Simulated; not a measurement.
# AlCdO6: one candidate of a structure search

Where does this trial cell of AlCdO6 go when cell and atoms are let free?

Method: DFT PBE, scalar-relativistic, plane waves, PAW.

## Step 1: The structure to begin with

It takes space group P4/mmm (No. 123, tetragonal). The conventional cell has a = 5.811 Å, b = 5.811 Å, c = 4.109 Å, α = 90.00°, β = 90.00°, γ = 90.00°. Around Al (site symmetry 4/mmm) lie 6 O at 2.05 Å. Cd (site symmetry 4/mmm) has 6 O at 2.05 Å in its first shell of neighbours. O (site symmetry 4/mmm) has 2 Al at 2.05 Å in its first shell of neighbours. O (site symmetry 4/mmm) has 2 Cd at 2.05 Å in its first shell of neighbours. O (site symmetry m2m) has 1 Al at 2.05 Å and 1 Cd at 2.05 Å in its first shell of neighbours.

Coordinates:

```
CELL_PARAMETERS angstrom
5.81108 0.00000 0.00000
0.00000 5.81108 0.00000
0.00000 0.00000 4.10906
ATOMIC_POSITIONS crystal
Al 0.00000 0.00000 0.00000
Cd 0.50000 0.50000 0.00000
O 0.00000 0.00000 0.50000
O 0.50000 0.50000 0.50000
O 0.25000 0.25000 0.00000
O 0.75000 0.75000 0.00000
O 0.25000 0.75000 0.00000
O 0.75000 0.25000 0.00000
```

The cell is invented: ordered mixture on the cation sites of rhenium trioxide (P4/mmm, No. 123). Its size is a rough estimate.

## Step 2: The guess as it stands, on a coarse mesh

Input file input.yaml:

```yaml
crystal:
  lattice:
    - [5.8110817, 0.0, 0.0]
    - [0.0, 5.8110817, 0.0]
    - [0.0, 0.0, 4.10905528]
  atoms:
    - { symbol: Al, position: [0.0, 0.0, 0.0] }
    - { symbol: Cd, position: [0.5, 0.5, 0.0] }
    - { symbol: O, position: [0.0, 0.0, 0.5] }
    - { symbol: O, position: [0.5, 0.5, 0.5] }
    - { symbol: O, position: [0.25, 0.25, 0.0] }
    - { symbol: O, position: [0.75, 0.75, 0.0] }
    - { symbol: O, position: [0.25, 0.75, 0.0] }
    - { symbol: O, position: [0.75, 0.25, 0.0] }
basis:
  ecutwfc: 420
kpoints:
  mp_grid: { grid: [4, 4, 4] }
hamiltonian:
  xc: pbe
scf:
  occupations: { method: gaussian, width: 0.1 }
  lower_state_search: "off"
output:
  forces: true
  stress: true
  eigenvalues: true
```

Command:

```bash
dft run input.yaml --threads 1 --pin off --max-ram 2560MiB --backend cpu --events-out ev --progress --plain --runs-dir out
```

Standard output, cut to the lines that bear on the results:

```text
Warning: RAYON_NUM_THREADS=1 ignored (pool sized by the plan → 1); use --threads N
[...]
Pseudopotentials: kind: paw
Pseudopotential: Al, paw, valence charge 3, recommended cutoff 420 eV (normal), Al.paw
Pseudopotential: Cd, paw, valence charge 20, recommended cutoff 420 eV (normal), Cd.paw
Pseudopotential: O, paw, valence charge 6, recommended cutoff 420 eV (normal), O.paw
Functional definition: PBE
[...]
Crystal: 8 atoms, lattice volume = 138.757 Å³
Basis set: ecut = 420 eV, 2713 PW (Γ), exchange–correlation on 80×80×60 points (8 copies of the dense FFT grid, shifted against one another)
Bands: 38, of which v1, the nominal top of the filled ones, is band 30 counted from 1 (29 counted from 0)
Symmetry: 16 space group operations
[...]
Entropy (-TS):   -0.091687 eV (-11.461 meV/atom)
Fermi energy:    0.305332 eV
[...]
--- Forces (eV/Å), atoms counted from 1 ---
  atom   1  Al     0.00000000    -0.00000000     0.00000000
  atom   2  Cd    -0.00000000    -0.00000000    -0.00000000
  atom   3  O     -0.00000000     0.00000000     0.00000000
  atom   4  O     -0.00000000    -0.00000000    -0.00000000
  atom   5  O     -1.60368499    -1.60368499    -0.00000000
  atom   6  O      1.60368499     1.60368499     0.00000000
  atom   7  O     -1.60368499     1.60368499     0.00000000
  atom   8  O      1.60368499    -1.60368499    -0.00000000
[...]
--- Stress (GPa, compression-positive) ---
       -7.971591       0.000000      -0.000000
        0.000000      -7.971591       0.000000
       -0.000000       0.000000      -8.782653
  P = ⅓ Tr σ = -8.2419 GPa (-82.419 kbar)
--- Band table (eV; the first three rows and the last of 18) ---
[...]
```

It took 11 s on 1 thread of Arm Neoverse N1, shared host; peak memory 0.39 GiB.

Read-out: pressure -8.2 GPa, largest force 2.27 eV/Å, gap on this mesh none (metal). A cheap, loose relaxation comes first.

## Step 3: Spin check on a coarse mesh

Input file input.yaml:

```yaml
crystal:
  lattice:
    - [5.8110817, 0.0, 0.0]
    - [0.0, 5.8110817, 0.0]
    - [0.0, 0.0, 4.10905528]
  atoms:
    - { symbol: Al, position: [0.0, 0.0, 0.0] }
    - { symbol: Cd, position: [0.5, 0.5, 0.0] }
    - { symbol: O, position: [0.0, 0.0, 0.5], spin: 1.0 }
    - { symbol: O, position: [0.5, 0.5, 0.5], spin: 1.0 }
    - { symbol: O, position: [0.25, 0.25, 0.0], spin: 1.0 }
    - { symbol: O, position: [0.75, 0.75, 0.0], spin: 1.0 }
    - { symbol: O, position: [0.25, 0.75, 0.0], spin: 1.0 }
    - { symbol: O, position: [0.75, 0.25, 0.0], spin: 1.0 }
basis:
  ecutwfc: 420
kpoints:
  mp_grid: { grid: [4, 4, 4] }
hamiltonian:
  xc: pbe
scf:
  occupations: { method: gaussian, width: 0.1 }
  lower_state_search: "off"
output:
  forces: true
  stress: true
  eigenvalues: true
  populations: true
magnetization:
  spin_polarized: true
```

Command:

```bash
dft run input.yaml --threads 1 --pin off --max-ram 2560MiB --backend cpu --events-out ev --progress --plain --runs-dir out
```

Standard output, cut to the lines that bear on the results:

```text
[...]
SCF converged after 25 iterations
Magnetization: 6.5258 μB (32.7629 up, 26.2371 down)
Absolute magnetization: 6.7381 μB (∫|ρ↑−ρ↓|, with the PAW one-centre terms)
Spin contamination: 0.0345 ħ² per cell (⟨S²⟩ above its minimum at these occupations)
[...]
Free energy (F): -12180.552862 eV
[...]
E sigma→0 (E₀):  -12180.531003 eV
Entropy (-TS):   -0.043718 eV (-5.465 meV/atom)
Fermi energy:    0.994854 eV
[...]
  P = ⅓ Tr σ = -3.8487 GPa (-38.487 kbar)
--- Band table (eV; the first three rows and the last of 36) ---
[...]
--- Löwdin populations: 8 sites ---
  site symbol       q [e]    m [muB]
     0     Al      1.7699    -0.1326
     1     Cd     18.1672     0.1448
     2      O      6.3800     1.0652
     3      O      6.5494     1.0277
     4      O      6.4686     1.1184
     5      O      6.4686     1.1184
     6      O      6.4686     1.1184
     7      O      6.4686     1.1184
  spilling = 0.004392 (of n_electrons = 59.000000)
```

It took 52 s on 1 thread of Arm Neoverse N1, shared host; peak memory 0.46 GiB.

Per atom:

| atom | moment in the atom's sphere (μB) | Löwdin electrons |
| --- | --- | --- |
| Al1 | -0.02 | 1.77 |
| Cd2 | 0.21 | 18.17 |
| O3 | 0.93 | 6.38 |
| O4 | 0.91 | 6.55 |
| O5 | 0.98 | 6.47 |
| O6 | 0.98 | 6.47 |
| O7 | 0.98 | 6.47 |
| O8 | 0.98 | 6.47 |

The Löwdin counts miss 0.26 of the 59 electrons, which the atomic orbitals do not span, so they are no charges.

The same cell is solved with trial moments on O. The largest site moment that stays is 0.98 μB and the cell's total 6.53 μB. The workflow keeps spin only above 0.25 μB on a site, so spin is kept from here on.

(Continued in part 2 of 3.)
